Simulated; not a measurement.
# ZnCu: the cost of one run

Method: DFT PBE, scalar-relativistic, plane waves, PAW.

3 further runs of the same task are left out: 2 that didn't finish, 1 set aside as unsound or not needed.

## (1) The system as given

It takes space group F-43m (No. 216, cubic). The conventional cell has a = 5.551 Å, b = 5.551 Å, c = 5.551 Å, α = 90.00°, β = 90.00°, γ = 90.00°. Zn (site symmetry -43m) is surrounded by 4 Cu at 2.40 Å. Cu (site symmetry -43m) is surrounded by 4 Zn at 2.40 Å.

Coordinates:

```
Zn Cu
1.0
     0.00000    2.77554    2.77554
     2.77554    0.00000    2.77554
     2.77554    2.77554    0.00000
Zn Cu
1 1
Direct
  0.00000 0.00000 0.00000
  0.75000 0.75000 0.75000
```

The cell was relaxed beforehand at this level, from a database cell with other species swapped in; it is a trial structure. At a tolerance of 0.05 Å it has space group F-43m (No. 216); it has 21.38 Å³/atom, an uncorrected energy of +0.65 eV/atom over the elements.

## (2) Electronic structure at the relaxed geometry

input.yaml

```yaml
crystal:
  lattice:
    - [0.0, 2.7755388651, 2.7755388651]
    - [2.7755388651, 0.0, 2.7755388651]
    - [2.7755388651, 2.7755388651, 0.0]
  atoms:
    - { symbol: Zn, position: [0.0, 0.0, 0.0] }
    - { symbol: Cu, position: [0.75, 0.75, 0.75] }
basis:
  ecutwfc: 420
kpoints:
  mp_grid: { grid: [18, 18, 18] }
  band_path:
    path:
      - [[0.0, 0.0, 0.0], [-0.5, -0.5, 0.0], [-0.375, -0.375, 0.25]]
      - [[-0.375, 0.0, 0.375], [0.0, 0.0, 0.0], [0.0, 0.0, 0.5], [-0.5, -0.25, 0.25], [-0.5, -0.5, 0.0]]
    npoints: 14
hamiltonian:
  xc: pbe
scf:
  occupations: { method: gaussian, width: 0.1 }
  n_extra_bands: 6
output:
  forces: true
  stress: true
  eigenvalues: true
  populations: true
  dos: { projected: true, de: 0.02, nscf_kmesh: { grid: [22, 22, 22] } }
  bader: true
  write_density: true
  write_potential: true
  elf: true
  volumetric_format: npy
```

Launch:

```sh
$ dft run input.yaml --threads 1 --pin off --max-ram 2048MiB --backend cpu --events-out ev --progress --plain --runs-dir out
```

**Question.** How long does this run take on 1 thread of Arm Neoverse V2, shared host, and how much memory does it need?

About 59 s, with a peak of 0.53 GiB.
